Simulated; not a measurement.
# CuW: a trial structure relaxed, part 3 of 4

Where does CuW go from the start given, BeAu type (P2_13, No. 198)?

DFT PBE, scalar-relativistic, plane waves, PAW.

## 4. Relaxing cell and atoms

input.yaml reads:

```yaml
crystal:
  lattice:
    - [4.8515377759, 0.0, 0.0]
    - [0.0, 4.8515377759, 0.0]
    - [0.0, 0.0, 4.8515377759]
  atoms:
    - { symbol: Cu, position: [0.8479544674, 0.8479544674, 0.8479544674] }
    - { symbol: Cu, position: [0.6520455326, 0.1520455326, 0.3479544674] }
    - { symbol: Cu, position: [0.3479544674, 0.6520455326, 0.1520455326] }
    - { symbol: Cu, position: [0.1520455326, 0.3479544674, 0.6520455326] }
    - { symbol: W, position: [0.1546657514, 0.1546657514, 0.1546657514] }
    - { symbol: W, position: [0.3453342486, 0.8453342486, 0.6546657514] }
    - { symbol: W, position: [0.6546657514, 0.3453342486, 0.8453342486] }
    - { symbol: W, position: [0.8453342486, 0.6546657514, 0.3453342486] }
basis:
  ecutwfc: 420
kpoints:
  mp_grid: { grid: [8, 8, 8] }
hamiltonian:
  xc: pbe
scf:
  occupations: { method: gaussian, width: 0.1 }
output:
  forces: true
  stress: true
  eigenvalues: true
relax:
  adjacent_minimum: "off"
  f_tol: 0.01
  max_steps: 80
  cell: { stress_tol: 0.05 }
```

On the command line:

```bash
> dft run input.yaml --threads 1 --pin off --max-ram 2560MiB --backend cpu --events-out ev --progress --plain --runs-dir out
```

Log:

```text
Warning: RAYON_NUM_THREADS=1 ignored (pool sized by the plan → 1); use --threads N
Engine: dft, x86_64-unknown-linux-gnu
Pseudopotentials: kind: paw
Pseudopotential: Cu, paw, valence charge 19, recommended cutoff 420 eV (normal), Cu.paw
Pseudopotential: W, paw, valence charge 14, recommended cutoff 420 eV (normal), W.paw
Functional definition: PBE
  parameter kappa = 0.804
  parameter beta = 0.06672455060314922
  exchange = pbe_x(kappa = kappa, mu = beta*pi^2/3)
  correlation = pbe_c(beta = beta)
Crystal: 8 atoms, lattice volume = 114.193 Å³
Basis set: ecut = 420 eV, 2205 PW (Γ), exchange–correlation on 72×72×72 points (8 copies of the dense FFT grid, shifted against one another)
Bands: 80, of which v1, the nominal top of the filled ones, is band 66 counted from 1 (65 counted from 0)
Symmetry: 12 space group operations
Space group: P213 (ITA 198), of the structure as read, at distance tolerance 4.9e-5 Å
k-points: 45 of 512 (time reversal used)
Non-local potential: Cu, projectors of the file, l = 0: 3, l = 1: 2, l = 2: 3, l = 3: 1
Non-local potential: W, projectors of the file, l = 0: 3, l = 1: 2, l = 2: 2, l = 3: 1
PAW form: soft (Blöchl's): semilocal exchange-correlation on the pseudo side does not see the compensation charge
PAW one-centre angular grid: Cu, 590 points (default); XC on 64 Gauss nodes
PAW one-centre angular grid: W, 590 points (default); XC on 64 Gauss nodes
Initial density: superposition of atomic densities (neutral atoms: chi_scale 0, normalization atom), corrected by the library's trained network
Initial wavefunctions: pseudopotential atomic-orbital guess
Functional: x = pbe(κ = 0.804, μ = 0.2195149727645171), c = pbe(β = 0.06672455060314922)
SCF iter   1: F=—  HF=-68035.172527 eV  |F-HF|=—  |Δ(HF+E_count)|=         —  Δρ=7.59e-3  dr2=4.50e-2  ethr=1.77e-3  ⟨swp⟩=5.6  Hψ=11055  notcnv=0  defer=14
preconditioner: auto → Kerker (q_TF=auto, 2.795 Å⁻¹)  [metal: Δε(μ)=0.016 eV  Ē_g=6.076 eV  σ=0.100 eV  W_gap=0.09  n_scr=32 (ndim 8)  ℏωp=28.7 eV  f_vac=0.000  D(μ)=4.60/eV (n_scr^D=32)]
SCF iter   2: F=—  HF=-68035.173213 eV  |F-HF|=—  |Δ(HF+E_count)|=   6.85e-4  Δρ=3.52e-3  dr2=9.61e-3  ethr=3.41e-5  ⟨swp⟩=2.0  Hψ=5730  notcnv=0  defer=14
SCF iter   3: F=—  HF=-68035.172929 eV  |F-HF|=—  |Δ(HF+E_count)|=   2.83e-4  Δρ=1.78e-3  dr2=2.97e-3  ethr=7.28e-6  ⟨swp⟩=2.0  Hψ=4808  notcnv=0  defer=14
SCF iter   4: F=—  HF=-68035.172633 eV  |F-HF|=—  |Δ(HF+E_count)|=   2.97e-4  Δρ=3.36e-4  dr2=5.96e-5  ethr=2.25e-6  ⟨swp⟩=2.1  Hψ=4627  notcnv=0  defer=14
SCF iter   5: F=—  HF=-68035.172639 eV  |F-HF|=—  |Δ(HF+E_count)|=   6.76e-6  Δρ=9.01e-5  dr2=7.40e-6  ethr=4.51e-8  ⟨swp⟩=2.0  Hψ=5408  notcnv=0  defer=14
SCF iter   6: F=—  HF=-68035.172641 eV  |F-HF|=—  |Δ(HF+E_count)|=   2.01e-6  Δρ=2.48e-5  dr2=8.15e-7  ethr=5.61e-9  ⟨swp⟩=2.0  Hψ=4933  notcnv=0  defer=14
SCF iter   7: F=—  HF=-68035.172642 eV  |F-HF|=—  |Δ(HF+E_count)|=   3.75e-7  Δρ=1.01e-5  dr2=1.15e-7  ethr=7.58e-11  ⟨swp⟩=9.4  Hψ=14406  notcnv=0
SCF iter   8: F=-68035.172642 eV  HF=-68035.172642 eV  |F-HF|=7.71e-10  |Δ(HF+E_count)|=   2.27e-8  Δρ=2.11e-6  dr2=4.98e-9  ethr=7.58e-11  ⟨swp⟩=4.0  Hψ=10426  notcnv=0
SCF 1 converged in 8 iterations: F = -68035.172642 eV  dr2 = 4.98e-9
relax step   1: F+E_penalty+E_count = -68035.17264162 eV  Δ(F+E_penalty+E_count) = +0.000e0 eV  max|allowed force component| = 4.713e-2 eV/Å  Δτ_max = 0.0000 Å  P = +0.011 GPa  Ω = 114.193 Å³  (8 SCF iters, dr2 threshold 1.00e-7 eV, accepted)
Crystal: 8 atoms, lattice volume = 114.183 Å³
Initial density: handed on by an earlier stage of this run
Initial wavefunctions: those handed on with the density
iter 1 solved again at ethr=1.51e-7 eV; its pass at ethr=3.10e-3 eV (dr2=2.00e-4 eV) is discarded
SCF iter   1: F=—  HF=-68035.173471 eV  |F-HF|=—  |Δ(HF+E_count)|=         —  Δρ=5.83e-4  dr2=2.19e-4  ethr=1.51e-7  ⟨swp⟩=2.0  Hψ=12554  notcnv=0
preconditioner: auto → Kerker (q_TF=auto, 2.795 Å⁻¹)  [metal: Δε(μ)=0.035 eV  Ē_g=6.119 eV  σ=0.100 eV  W_gap=0.20  n_scr=32 (ndim 8)  ℏωp=28.7 eV  f_vac=0.000  D(μ)=4.66/eV (n_scr^D=32)]
SCF iter   2: F=—  HF=-68035.173438 eV  |F-HF|=—  |Δ(HF+E_count)|=   3.25e-5  Δρ=3.39e-4  dr2=7.65e-5  ethr=1.51e-7  ⟨swp⟩=1.0  Hψ=3600  notcnv=0
SCF iter   3: F=—  HF=-68035.173394 eV  |F-HF|=—  |Δ(HF+E_count)|=   4.37e-5  Δρ=1.32e-4  dr2=1.36e-5  ethr=5.80e-8  ⟨swp⟩=2.0  Hψ=4976  notcnv=0
SCF iter   4: F=—  HF=-68035.173391 eV  |F-HF|=—  |Δ(HF+E_count)|=   3.00e-6  Δρ=2.84e-5  dr2=6.12e-7  ethr=1.03e-8  ⟨swp⟩=2.0  Hψ=4868  notcnv=0
iter 5 did not close the SCF: its close was put off for the readings that it lacked (scf_convergence_deferred on its scf_iter line)
SCF iter   5: F=-68035.173391 eV  HF=-68035.173391 eV  |F-HF|=3.03e-8  |Δ(HF+E_count)|=   1.02e-7  Δρ=6.77e-6  dr2=5.08e-8  ethr=4.64e-10  ⟨swp⟩=2.0  Hψ=5162  notcnv=0
SCF iter   6: F=-68035.173391 eV  HF=-68035.173391 eV  |F-HF|=2.36e-9  |Δ(HF+E_count)|=   7.41e-9  Δρ=1.41e-6  dr2=3.03e-9  ethr=3.84e-11  ⟨swp⟩=3.0  Hψ=11927  notcnv=0
SCF 2 converged in 6 iterations: F = -68035.173391 eV  dr2 = 3.03e-9
relax step   2: F+E_penalty+E_count = -68035.17339128 eV  Δ(F+E_penalty+E_count) = -7.497e-4 eV  max|allowed force component| = 1.149e-2 eV/Å  Δτ_max = 0.0060 Å  P = +0.088 GPa  Ω = 114.183 Å³  energy of the carried Pulay correction = +5.051e-6 eV  (6 SCF iters, dr2 threshold 1.39e-7 eV, accepted)
Crystal: 8 atoms, lattice volume = 114.235 Å³
iter 1 solved again at ethr=4.65e-8 eV; its pass at ethr=3.10e-3 eV (dr2=6.14e-5 eV) is discarded
SCF iter   1: F=—  HF=-68035.173485 eV  |F-HF|=—  |Δ(HF+E_count)|=         —  Δρ=2.54e-4  dr2=5.96e-5  ethr=4.65e-8  ⟨swp⟩=2.2  Hψ=11704  notcnv=0
preconditioner: auto → Kerker (q_TF=auto, 2.795 Å⁻¹)  [metal: Δε(μ)=0.034 eV  Ē_g=6.119 eV  σ=0.100 eV  W_gap=0.19  n_scr=32 (ndim 8)  ℏωp=28.6 eV  f_vac=0.000  D(μ)=4.64/eV (n_scr^D=32)]
SCF iter   2: F=—  HF=-68035.173443 eV  |F-HF|=—  |Δ(HF+E_count)|=   4.23e-5  Δρ=8.06e-5  dr2=7.27e-6  ethr=4.51e-8  ⟨swp⟩=1.2  Hψ=3750  notcnv=0
SCF iter   3: F=—  HF=-68035.173422 eV  |F-HF|=—  |Δ(HF+E_count)|=   2.02e-5  Δρ=4.89e-5  dr2=2.82e-6  ethr=5.50e-9  ⟨swp⟩=2.8  Hψ=5487  notcnv=0
SCF iter   4: F=—  HF=-68035.173422 eV  |F-HF|=—  |Δ(HF+E_count)|=   3.38e-7  Δρ=1.21e-5  dr2=9.99e-8  ethr=2.13e-9  ⟨swp⟩=2.2  Hψ=5149  notcnv=0
iter 5 did not close the SCF: its close was put off for the readings that it lacked (scf_convergence_deferred on its scf_iter line)
SCF iter   5: F=-68035.173422 eV  HF=-68035.173422 eV  |F-HF|=1.53e-9  |Δ(HF+E_count)|=   3.09e-9  Δρ=1.87e-6  dr2=3.61e-9  ethr=7.57e-11  ⟨swp⟩=2.3  Hψ=5468  notcnv=0
SCF iter   6: F=-68035.173422 eV  HF=-68035.173422 eV  |F-HF|=3.93e-10  |Δ(HF+E_count)|=   3.46e-9  Δρ=6.82e-7  dr2=7.02e-10  ethr=2.74e-12  ⟨swp⟩=2.2  Hψ=12106  notcnv=0
SCF 3 converged in 6 iterations: F = -68035.173422 eV  dr2 = 7.02e-10
relax step   3: F+E_penalty+E_count = -68035.17342204 eV  Δ(F+E_penalty+E_count) = -3.076e-5 eV  max|allowed force component| = 4.134e-4 eV/Å  Δτ_max = 0.0011 Å  P = -0.025 GPa  Ω = 114.235 Å³  energy of the carried Pulay correction = -2.101e-5 eV  (6 SCF iters, dr2 threshold 1.95e-8 eV, accepted)
Initial wavefunctions: pseudopotential atomic-orbital guess (no wavefunctions were taken with the density)
iter 1 solved again at ethr=7.89e-8 eV; its pass at ethr=3.10e-3 eV (dr2=1.04e-4 eV) is discarded
SCF iter   1: F=—  HF=-68035.173474 eV  |F-HF|=—  |Δ(HF+E_count)|=         —  Δρ=1.54e-6  dr2=3.34e-9  ethr=7.89e-8  ⟨swp⟩=3.1  Hψ=20386  notcnv=0
eigensolver tolerance schedule: the retry pair's looser diagonalisation over-reported the residual by 31187.85 of it (diagonalisation noise at 3.86 of the residual, at the tolerance the schedule requests for it); recorded, not acted on — ethr = c·dr2/N_el stays at c = 1.0e-1
preconditioner: auto → Kerker (q_TF=auto, 2.795 Å⁻¹)  [metal: Δε(μ)=0.034 eV  Ē_g=6.117 eV  σ=0.100 eV  W_gap=0.19  n_scr=32 (ndim 8)  ℏωp=28.6 eV  f_vac=0.000  D(μ)=4.64/eV (n_scr^D=32)]
SCF iter   2: F=—  HF=-68035.173422 eV  |F-HF|=—  |Δ(HF+E_count)|=   5.17e-5  Δρ=1.48e-6  dr2=2.25e-9  ethr=2.53e-12  ⟨swp⟩=4.0  Hψ=10995  notcnv=0
SCF iter   3: F=—  HF=-68035.173422 eV  |F-HF|=—  |Δ(HF+E_count)|=  1.60e-10  Δρ=4.55e-7  dr2=3.78e-10  ethr=1.71e-12  ⟨swp⟩=2.0  Hψ=4797  notcnv=0
iter 4 did not close the SCF: its close was put off for the readings that it lacked (scf_convergence_deferred on its scf_iter line)
SCF iter   4: F=-68035.173422 eV  HF=-68035.173422 eV  |F-HF|=8.73e-11  |Δ(HF+E_count)|=  1.02e-10  Δρ=2.42e-7  dr2=7.04e-11  ethr=1.00e-12  ⟨swp⟩=1.0  Hψ=3600  notcnv=0
iter 5 did not close the SCF: its close was put off for the readings that it lacked (scf_convergence_deferred on its scf_iter line)
SCF iter   5: F=-68035.173422 eV  HF=-68035.173422 eV  |F-HF|=4.37e-11  |Δ(HF+E_count)|=  2.91e-11  Δρ=7.38e-8  dr2=7.58e-12  ethr=1.00e-12  ⟨swp⟩=1.0  Hψ=3600  notcnv=0
iter 6 did not close the SCF: its close was put off for the readings that it lacked (scf_convergence_deferred on its scf_iter line)
SCF iter   6: F=-68035.173422 eV  HF=-68035.173422 eV  |F-HF|=1.46e-11  |Δ(HF+E_count)|=  2.91e-11  Δρ=2.39e-8  dr2=4.90e-13  ethr=1.00e-12  ⟨swp⟩=1.0  Hψ=3600  notcnv=0
iter 7 did not close the SCF: its close was put off for the readings that it lacked (scf_convergence_deferred on its scf_iter line)
SCF iter   7: F=-68035.173422 eV  HF=-68035.173422 eV  |F-HF|=0.00e0  |Δ(HF+E_count)|=    0.00e0  Δρ=9.76e-9  dr2=1.29e-13  ethr=1.00e-12  ⟨swp⟩=1.0  Hψ=3600  notcnv=0
SCF iter   8: F=-68035.173422 eV  HF=-68035.173422 eV  |F-HF|=2.91e-11  |Δ(HF+E_count)|=  1.46e-11  Δρ=6.45e-9  dr2=6.07e-14  ethr=1.00e-12  ⟨swp⟩=1.0  Hψ=7381  notcnv=0
SCF 4 converged in 8 iterations: F = -68035.173422 eV  dr2 = 6.07e-14
relax step   4: F+E_penalty+E_count = -68035.17342204 eV  Δ(F+E_penalty+E_count) = -3.201e-10 eV  max|allowed force component| = 4.141e-4 eV/Å  Δτ_max = 0.0000 Å  P = -0.025 GPa  Ω = 114.235 Å³  stress off target by 2.51e-2 GPa  SCF on the basis re-selected at this cell (its energy is not comparable with the rows above)  (8 SCF iters)
basis re-selected at this cell: Δ(F+E_penalty+E_count) = -3.201e-10 eV, ΔP = +0.000 GPa vs the last step (what re-selecting the basis moved, of the pressure what is left beyond the Pulay correction that the steps carried, after the strain that the cell walked since its last selection, with what the two solves' SCF thresholds leave and, on support functions, any second-order correction that the steps lacked; it is no measure of the basis error at this ecutwfc). This SCF's stress stands 2.51e-2 GPa from its target on what of the cell is left free (relax.cell.stress_tol is 5.00e-2 GPa) and its largest allowed force component is 4.14e-4 eV/Å (relax.f_tol is 1.00e-2 eV/Å): within both
SCF converged after 8 iterations
Free energy (F): -68035.173422 eV
Harris-Foulkes:  -68035.173422 eV  (|F-HF|=2.91e-11)
Internal energy: -68035.150226 eV  (E = F + TS)
E sigma→0 (E₀):  -68035.161824 eV
Entropy (-TS):   -0.023196 eV (-2.900 meV/atom)
Fermi energy:    19.379684 eV
--- Per-component energies (eV) ---
  E_band       = -1782.659268
  E_kinetic    = 2990.999423
  E_local      = -20234.957155  (includes V_loc(G=0)·N_el)
  E_nonlocal   = 1534.039826
  E_hartree    = 8800.943271
  E_xc         = -1425.944260
  E_vxc        = -1417.616823  (∫ρ·V_xc dr)
  E_paw        = -40874.103983  (= ΣΔE_a)
  E_vpaw       = -2257.012142  (= ΣTr[D̂ρ^β])
  E_aug_tail   = 0.001034  (compensation charges beyond the density's cutoff)
  E_ewald      = -18826.128382
  E_smearing   = -0.023196  (= −TS)
  E_closure    = -0.000000  (closes the sum)
  Σ components = -68035.173422   (vs F -68035.173422, Δ=0.00e0)
--- Forces (eV/Å), atoms counted from 1 ---
  atom   1  Cu    -0.00041412    -0.00041412    -0.00041412
  atom   2  Cu     0.00041412     0.00041412    -0.00041412
  atom   3  Cu    -0.00041412     0.00041412     0.00041412
  atom   4  Cu     0.00041412    -0.00041412     0.00041412
  atom   5  W      0.00005969     0.00005969     0.00005969
  atom   6  W     -0.00005969    -0.00005969     0.00005969
  atom   7  W      0.00005969    -0.00005969    -0.00005969
  atom   8  W     -0.00005969     0.00005969    -0.00005969
  max |Σ_I F_I| component: 5.98e-17 eV/Å
--- Stress (GPa, compression-positive) ---
       -0.025075       0.000000      -0.000000
        0.000000      -0.025075       0.000000
       -0.000000       0.000000      -0.025075
  P = ⅓ Tr σ = -0.0251 GPa (-0.251 kbar)
--- Band table (eV; the first three rows and the last of 45) ---
  k-point 0: bands = ["-93.9766", "-93.9759", "-93.9759", "-93.9759", "-54.5424", "-54.5062", "-54.5062", "-54.5062", "-51.3375", "-51.3375", "-51.3375", "-51.3334", "-51.3334", "-51.3320", "-51.3320", "-51.3320", "-51.3202", "-51.3202", "-51.3202", "-51.3166", "-18.9042", "-18.9042", "-18.9042", "-18.8417", "-18.8417", "-18.8417", "-18.6790", "-18.6790", "-18.6394", "-18.5773", "-18.5773", "-18.5773", "10.0138", "14.1799", "14.1799", "14.1799", "14.9513", "14.9513", "14.9513", "15.1128", "15.1128", "15.1128", "15.3461", "15.3461", "15.3461", "15.6445", "15.6445", "15.6581", "15.8425", "15.8425", "15.8425", "16.0190", "16.0190", "16.1623", "16.1623", "16.1623", "17.3999", "17.3999", "17.3999", "17.6289", "17.8316", "17.8316", "17.8316", "18.7706", "18.7706", "18.7706", "19.0206", "19.0206", "20.5921", "20.5921", "20.5921", "22.1587", "22.1587", "22.6767", "22.6767", "22.6767", "24.3120", "24.3120", "24.3120", "28.1340"]
  k-point 1: bands = ["-93.9766", "-93.9760", "-93.9759", "-93.9758", "-54.5415", "-54.5106", "-54.5059", "-54.5032", "-51.3381", "-51.3376", "-51.3366", "-51.3334", "-51.3332", "-51.3322", "-51.3321", "-51.3319", "-51.3204", "-51.3202", "-51.3199", "-51.3168", "-18.9242", "-18.9084", "-18.8854", "-18.8668", "-18.8501", "-18.7997", "-18.6763", "-18.6713", "-18.6465", "-18.5812", "-18.5811", "-18.5773", "10.1466", "13.9980", "14.1065", "14.2656", "14.8390", "14.9101", "14.9274", "14.9773", "15.0799", "15.1202", "15.2772", "15.4606", "15.5143", "15.5483", "15.6713", "15.6869", "15.7906", "15.8457", "15.9201", "15.9885", "16.0105", "16.1705", "16.2431", "16.2440", "17.0108", "17.4223", "17.6642", "17.7167", "17.7393", "17.9837", "18.0171", "18.4223", "18.5800", "18.9762", "19.1703", "19.2170", "20.3458", "20.5807", "20.8208", "22.0534", "22.2308", "22.2425", "22.4722", "23.1276", "23.8227", "24.2049", "25.0785", "27.6439"]
  k-point 2: bands = ["-93.9766", "-93.9761", "-93.9759", "-93.9758", "-54.5386", "-54.5162", "-54.5049", "-54.5017", "-51.3385", "-51.3380", "-51.3356", "-51.3334", "-51.3328", "-51.3325", "-51.3324", "-51.3318", "-51.3203", "-51.3201", "-51.3195", "-51.3171", "-18.9346", "-18.9184", "-18.9064", "-18.8699", "-18.8341", "-18.7554", "-18.6780", "-18.6629", "-18.6495", "-18.5918", "-18.5879", "-18.5822", "10.5354", "13.5219", "13.9403", "14.4207", "14.6213", "14.7041", "14.8219", "15.0097", "15.1550", "15.1830", "15.2309", "15.2750", "15.5983", "15.6249", "15.6837", "15.7528", "15.7888", "15.8123", "15.9168", "15.9507", "16.0093", "16.2894", "16.3083", "16.4473", "16.6478", "17.5722", "17.6787", "17.8005", "17.9451", "18.0986", "18.1862", "18.2192", "18.5948", "18.8778", "19.4379", "19.6665", "20.0531", "20.5813", "21.1022", "21.7513", "21.8783", "21.9246", "22.5783", "22.8838", "23.8921", "23.9494", "25.7146", "27.2500"]
  k-point 44: bands = ["-93.9761", "-93.9761", "-93.9761", "-93.9761", "-54.5160", "-54.5160", "-54.5160", "-54.5160", "-51.3365", "-51.3365", "-51.3365", "-51.3365", "-51.3315", "-51.3315", "-51.3315", "-51.3315", "-51.3191", "-51.3191", "-51.3191", "-51.3191", "-18.9394", "-18.9394", "-18.9394", "-18.9394", "-18.7137", "-18.7137", "-18.7137", "-18.7137", "-18.5937", "-18.5937", "-18.5937", "-18.5937", "13.8530", "13.8530", "13.8530", "13.8530", "14.6072", "14.6072", "14.6072", "14.6072", "14.7665", "14.7665", "14.7665", "14.7665", "15.6217", "15.6217", "15.6217", "15.6217", "15.7931", "15.7931", "15.7931", "15.7931", "15.9029", "15.9029", "15.9029", "15.9029", "17.1727", "17.1727", "17.1727", "17.1727", "18.8123", "18.8123", "18.8123", "18.8123", "18.8532", "18.8532", "18.8532", "18.8532", "21.3450", "21.3450", "21.3450", "21.3450", "21.7115", "21.7115", "21.7115", "21.7115", "23.2268", "23.2268", "23.2268", "23.2268"]
--- Relaxed structure (3 steps of the walk, 3 accepted, 1 SCFs on fresh bases) ---
  F+E_penalty+E_count = -68035.17342204 eV   max|allowed force component| = 4.141e-4 eV/Å   (the final SCF, on the basis selected at the relaxed cell)
  cell:  # Å, volume = 114.2345 Å³
    - [4.852130445491193, 5.1358131850326295e-34, -3.851859888774472e-34]
    - [5.1358131850326295e-34, 4.852130445491193, 1.2839532962581572e-34]
    - [-3.851859888774472e-34, 1.2839532962581572e-34, 4.852130445491193]
  atoms:
    - { symbol: Cu, position: [0.8479036638277545, 0.8479036638277545, 0.8479036638277545] }
    - { symbol: Cu, position: [0.6520963361722454, 0.15209633617224547, 0.3479036638277546] }
    - { symbol: Cu, position: [0.3479036638277546, 0.6520963361722454, 0.15209633617224547] }
    - { symbol: Cu, position: [0.15209633617224547, 0.3479036638277546, 0.6520963361722454] }
    - { symbol: W, position: [0.15408674927438057, 0.15408674927438057, 0.15408674927438057] }
    - { symbol: W, position: [0.34591325072561946, 0.8459132507256196, 0.6540867492743808] }
    - { symbol: W, position: [0.6540867492743808, 0.34591325072561946, 0.8459132507256196] }
    - { symbol: W, position: [0.8459132507256196, 0.6540867492743808, 0.34591325072561946] }
```

It took 5.2 min on 1 thread of an x86-64 CPU, shared host; peak memory 0.6 GiB.

Relaxation path:

| step | E - E(step 1) (eV/cell) | largest force component (eV/Å) | pressure (GPa) | volume (Å³) |
| --- | --- | --- | --- | --- |
| 1 | 0.0000 | 0.0471 | 0.01 | 114.19 |
| 2 | -0.0007 | 0.0115 | 0.09 | 114.18 |
| 3 | -0.0008 | 0.0004 | -0.03 | 114.23 |
| 4 | -0.0008 | 0.0004 | -0.03 | 114.23 |

Step 1 is the start. Step 4 repeats the geometry before it on a plane-wave basis chosen anew for that cell, so its energy need not be comparable with the rows above.

|  | before | after | change |
| --- | --- | --- | --- |
| a (Å) | 4.852 | 4.852 | 0.0 % |
| b (Å) | 4.852 | 4.852 | 0.0 % |
| c (Å) | 4.852 | 4.852 | 0.0 % |
| volume (Å³/atom) | 14.27 | 14.28 | 0.0 % |
| shortest distance (Å) | 2.577 | 2.573 | -0.2 % |
| space group (0.01 Å) | P2_13 | P2_13 | same |

The run keeps the 12 symmetry operations of the start, so it could not have lowered the symmetry.

[end of part 3 of 4]
